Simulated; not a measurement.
# Zr3AlN: the cost of one run

Program: an electronic-structure code. Level of theory: DFT PBE, scalar-relativistic, plane waves, PAW. These are calculated values, not measurements.

### 1 The system as given

The structure is cubic, space group Pm-3m (No. 221). The conventional cell has a = 4.402 Å, b = 4.402 Å, c = 4.402 Å, α = 90.00°, β = 90.00°, γ = 90.00°. Zr (site symmetry 4/mmm) has 2 N at 2.20 Å in its first shell of neighbours. Around Al (site symmetry m-3m) lie 12 Zr at 3.11 Å. Around N (site symmetry m-3m) lie 6 Zr at 2.20 Å.

Structure file:

```
CELL_PARAMETERS angstrom
4.40153 0.00000 0.00000
0.00000 4.40153 0.00000
0.00000 0.00000 4.40153
ATOMIC_POSITIONS crystal
Zr 0.00000 0.50000 0.50000
Zr 0.50000 0.00000 0.50000
Zr 0.50000 0.50000 0.00000
Al 0.00000 0.00000 0.00000
N 0.50000 0.50000 0.50000
```

(A quick probe on a coarse mesh, which set the mesh and smearing, is not shown.)

### 3 A loose first relaxation

File input.yaml:

```yaml
crystal:
  lattice:
    - [4.4015259049, 0.0, 0.0]
    - [0.0, 4.4015259049, 0.0]
    - [0.0, 0.0, 4.4015259049]
  atoms:
    - { symbol: Zr, position: [0.0, 0.5, 0.5] }
    - { symbol: Zr, position: [0.5, 0.0, 0.5] }
    - { symbol: Zr, position: [0.5, 0.5, 0.0] }
    - { symbol: Al, position: [0.0, 0.0, 0.0] }
    - { symbol: "N", position: [0.5, 0.5, 0.5] }
basis:
  ecutwfc: 420
kpoints:
  mp_grid: { grid: [4, 4, 4] }
hamiltonian:
  xc: pbe
scf:
  occupations: { method: gaussian, width: 0.1 }
  lower_state_search: "off"
output:
  forces: true
  stress: true
  eigenvalues: true
relax:
  adjacent_minimum: "off"
  f_tol: 0.04
  max_steps: 70
  cell: { stress_tol: 0.4 }
```

On the command line:

```bash
> dft run input.yaml --threads 1 --pin off --max-ram 2560MiB --backend cpu --events-out ev --progress --plain --runs-dir out
```

**Question.** How long does this run take on 1 thread of AMD EPYC (Zen 3), shared host, and how much memory does it need?

About 14 s, with a peak of 0.38 GiB.
